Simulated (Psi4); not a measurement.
# wB97X-V/6-31G(d) (spherical functions) run of Si2NH6Cl (SMILES N[SiH]([SiH3])Cl)

Aim: the vertical singlet–triplet gap of Si2NH6Cl at wB97X-V/6-31G* (spherical functions), from 2 runs. 

Program for the calculation: Psi4 1.11.

## 1. The structure to begin with

Si2NH6Cl has 10 atoms, charge 0, and is taken as a singlet. As SMILES, `N[SiH]([SiH3])Cl`. The shape is that of a PBE0-D4/def2-TZVP optimisation. This is one conformer, not always the lowest.

Bond lengths: N1–Si2 1.706 Å, Si2–Si3 2.336 Å, Si2–Cl4 2.083 Å, N1–H5 1.008 Å, N1–H6 1.008 Å, Si2–H7 1.482 Å, Si3–H8 1.486 Å, Si3–H9 1.489 Å, Si3–H10 1.488 Å. Some angles: N1–Si2–Si3 109.4°, N1–Si2–Cl4 114.5°, Si3–Si2–Cl4 106.1°, N1–Si2–H7 107.1°, Si3–Si2–H7 114.7°, Cl4–Si2–H7 105.1°, Si2–N1–H5 120.5°, Si2–N1–H6 120.3°, Si2–Si3–H8 110.2°, Si2–Si3–H9 108.8°.

## 2. The energy at wB97X-V/6-31G(d) (spherical functions)

File calc.py:

```python
import psi4

psi4.set_memory(2200000000)
psi4.set_num_threads(1)
psi4.core.set_output_file('psi4.out', False)

mol = psi4.geometry("""
N
Si 1 1.705634
Si 2 2.336297 1 109.44772
Cl 2 2.083387 1 114.54272 3 119.01357
H 1 1.007509 2 120.48504 4 71.57863
H 1 1.008073 5 111.11423 2 148.78875
H 2 1.48231 1 107.10852 5 -172.32826
H 3 1.485661 2 110.2115 7 -67.03576
H 3 1.489056 8 109.02836 2 119.35608
H 3 1.487594 8 109.32074 9 118.73318
symmetry c1
""")

psi4.set_options({
    'puream': True,
    'e_convergence': 1e-09,
    'd_convergence': 1e-08,
    'scf_type': 'pk',
    'dft_radial_points': 99,
    'dft_spherical_points': 590,
})

e_tot = psi4.energy('wb97x-v/6-31G*')
print('E =', round(e_tot, 9))
```

Run with:

```console
python calc.py
```

psi4.out (excerpt; [...] marks lines left out):

```text
[...]
  Running in c1 symmetry.
[...]
  Nuclear repulsion =  274.285807318419700
[...]
  Multiplicity = 1
[...]
  Nalpha       = 29
  Nbeta        = 29
[...]
    Number of basis functions: 80
[...]
   @RKS iter   1: -1097.23793360018726   -4.96162e-01   6.73975e-03 ADIIS/DIIS
[...]
   @RKS iter  11: -1097.37679012513240   -8.64020e-12   6.36257e-09 DIIS
[...]
    Orbital Energies [Eh]
    ---------------------
    Doubly Occupied:
       1A   -101.490041     2A    -66.174431     3A    -66.123730
       4A    -14.418821     5A     -9.535444     6A     -7.288458
       7A     -7.282681     8A     -7.282463     9A     -5.424233
      10A     -5.384356    11A     -3.775836    12A     -3.773354
      13A     -3.772305    14A     -3.733425    15A     -3.733301
      16A     -3.733112    17A     -0.999209    18A     -0.938972
      19A     -0.693017    20A     -0.636339    21A     -0.617117
      22A     -0.526973    23A     -0.490728    24A     -0.459493
      25A     -0.455617    26A     -0.446167    27A     -0.417529
      28A     -0.383848    29A     -0.372834
[...]
  @RKS Final Energy: -1097.37679012513240
   => Energetics <=
    Nuclear Repulsion Energy =            274.2858073184196996
    One-Electron Energy =               -2062.7097081082292789
    Two-Electron Energy =                 749.6463089187918740
    DFT Exchange-Correlation Energy =     -58.8355036775636364
    Empirical Dispersion Energy =           0.0000000000000000
    VV10 Nonlocal Energy =                  0.2363054234488712
    Total Energy =                      -1097.3767901251324020
[...]
 Multipole Moments:
 ------------------------------------------------------------------------------------
     Multipole            Electronic (a.u.)      Nuclear  (a.u.)        Total (a.u.)
 ------------------------------------------------------------------------------------
 L = 1.  Multiply by 2.5417464519 to convert [e a0] to [Debye]
 Dipole X            :          4.2531059           -4.6160973           -0.3629914
 Dipole Y            :          5.6612171           -5.8691864           -0.2079693
 Dipole Z            :          2.1934805           -3.0273021           -0.8338216
 Magnitude           :                                                    0.9328840
[...]
```

Standard output:

```text
E = -1097.376790125
```

Wall time 2 min (1 thread of Intel Xeon 6975P-C (Granite Rapids), shared host); peak memory 1.3 GiB.

## 3. The triplet, same level

File input.json:

```json
{
  "schema_name": "qcschema_input",
  "schema_version": 1,
  "molecule": {
    "schema_name": "qcschema_molecule",
    "schema_version": 2,
    "symbols": ["N", "Si", "Si", "Cl", "H", "H", "H", "H", "H", "H"],
    "geometry": [-0.94561895, 3.09990673, -0.90064347, -0.16761871, 0.04610932, -1.5773544, 1.28123431, -1.94792969, 2.08550175, -3.15508674, -2.14635093, -2.90715467, -2.01595983, 3.50978833, 0.6196412, -1.2426839, 4.35071646, -2.30641074, 1.6801555, 0.11338357, -3.68156444, 1.64821913, -4.69143408, 1.61590481, -0.63513695, -1.61344817, 4.11865809, 3.70934341, -0.81749552, 2.93928001],
    "molecular_charge": 0,
    "molecular_multiplicity": 3,
    "fix_symmetry": "c1",
    "fix_com": true,
    "fix_orientation": true
  },
  "driver": "energy",
  "model": {
    "method": "wb97x-v",
    "basis": "6-31G*"
  },
  "keywords": {
    "reference": "uks",
    "puream": true,
    "e_convergence": 1e-09,
    "d_convergence": 1e-08,
    "scf_type": "pk",
    "dft_radial_points": 99,
    "dft_spherical_points": 590,
    "maxiter": 100
  }
}
```

Run with:

```console
psi4 --qcschema input.json -n 1 --memory 2200MB
```

stdout (excerpt; [...] marks lines left out):

```text
[...]
  Running in c1 symmetry.
[...]
  Nuclear repulsion =  274.285791812943842
[...]
  Multiplicity = 3
[...]
  Nalpha       = 30
  Nbeta        = 28
[...]
    Number of basis functions: 80
[...]
   @UKS iter   1: -1096.95263294475944   -2.10862e-01   7.33826e-03 ADIIS/DIIS
[...]
   @UKS iter  28: -1097.12960544793782   -1.43245e-11   4.83608e-09 DIIS
[...]
   @S^2 Observed:                2.005524170E+00
[...]
    Orbital Energies [Eh]
    ---------------------
    Alpha Occupied:
       1A   -101.519442     2A    -66.201340     3A    -66.163806
       4A    -14.430913     5A     -9.563407     6A     -7.317637
       7A     -7.311607     8A     -7.309550     9A     -5.447667
      10A     -5.418353    11A     -3.800980    12A     -3.798251
      13A     -3.794487    14A     -3.773176    15A     -3.765979
      16A     -3.764841    17A     -1.013450    18A     -0.963328
      19A     -0.726437    20A     -0.650278    21A     -0.629474
      22A     -0.547334    23A     -0.510805    24A     -0.483548
      25A     -0.471649    26A     -0.469463    27A     -0.438929
      28A     -0.419734    29A     -0.399051    30A     -0.132858
    Alpha Virtual:
[...]
  @UKS Final Energy: -1097.12960544793782
   => Energetics <=
    Nuclear Repulsion Energy =            274.2857918129438417
    One-Electron Energy =               -2061.3066376425522321
    Two-Electron Energy =                 748.4376512588866035
    DFT Exchange-Correlation Energy =     -58.7818563892736279
    Empirical Dispersion Energy =           0.0000000000000000
    VV10 Nonlocal Energy =                  0.2354455120576862
    Total Energy =                      -1097.1296054479378199
  UHF NO Occupations:
  HONO-2 :   28  A 1.9990020
  HONO-1 :   29  A 1.0000000
[...]
 Multipole Moments:
 ------------------------------------------------------------------------------------
     Multipole            Electronic (a.u.)      Nuclear  (a.u.)        Total (a.u.)
 ------------------------------------------------------------------------------------
 L = 1.  Multiply by 2.5417464519 to convert [e a0] to [Debye]
 Dipole X            :         41.4833712          -41.5212515           -0.0378803
 Dipole Y            :         41.3424213          -40.5625933            0.7798280
 Dipole Z            :         45.5600839          -45.3065619            0.2535221
 Magnitude           :                                                    0.8208776
[...]
```

The result, in JSON:

```text
{
 "driver": "energy",
 "model": {
  "method": "wb97x-v",
  "basis": "6-31G*"
 },
 "success": true,
 "return_result": -1097.1296054479378,
 "properties": {
  "calcinfo_nbasis": 80,
  "calcinfo_nmo": 80,
  "calcinfo_nalpha": 30,
  "calcinfo_nbeta": 28,
  "calcinfo_natom": 10,
  "nuclear_repulsion_energy": 274.28579181294384,
  "return_energy": -1097.1296054479378,
  "scf_one_electron_energy": -2061.3066376425522,
  "scf_two_electron_energy": 748.4376512588866,
  "scf_vv10_energy": 0.23544551205768618,
  "scf_xc_energy": -58.78185638927363,
  "scf_dipole_moment": [-0.03788025884592372, 0.7798280114083482, 0.2535220898546058],
  "scf_total_energy": -1097.1296054479378,
  "scf_iterations": 28
 }
}
```

It took 4.9 min on 1 thread of Intel Xeon 6975P-C (Granite Rapids), shared host; peak memory 1.3 GiB.

## 4. Summary of results

At wB97X-V/6-31G* (spherical functions):

| quantity | value |
| --- | --- |
| singlet: total energy | -1097.37679 Eh |
| singlet: dipole moment | 2.37 D |
| singlet: HOMO energy | -10.15 eV |
| singlet: LUMO energy | 2.22 eV |
| singlet: HOMO–LUMO gap | 12.36 eV |
| triplet: total energy | -1097.12961 Eh |
| triplet: dipole moment | 2.09 D |
| triplet: HOMO energy (highest over α and β) | -3.62 eV |
| triplet: ⟨S²⟩ | 2.006 |
| vertical energy of the triplet above the singlet | 6.726 eV |

What this shows: At this shape the triplet lies 6.73 eV (155 kcal/mol) above the singlet.
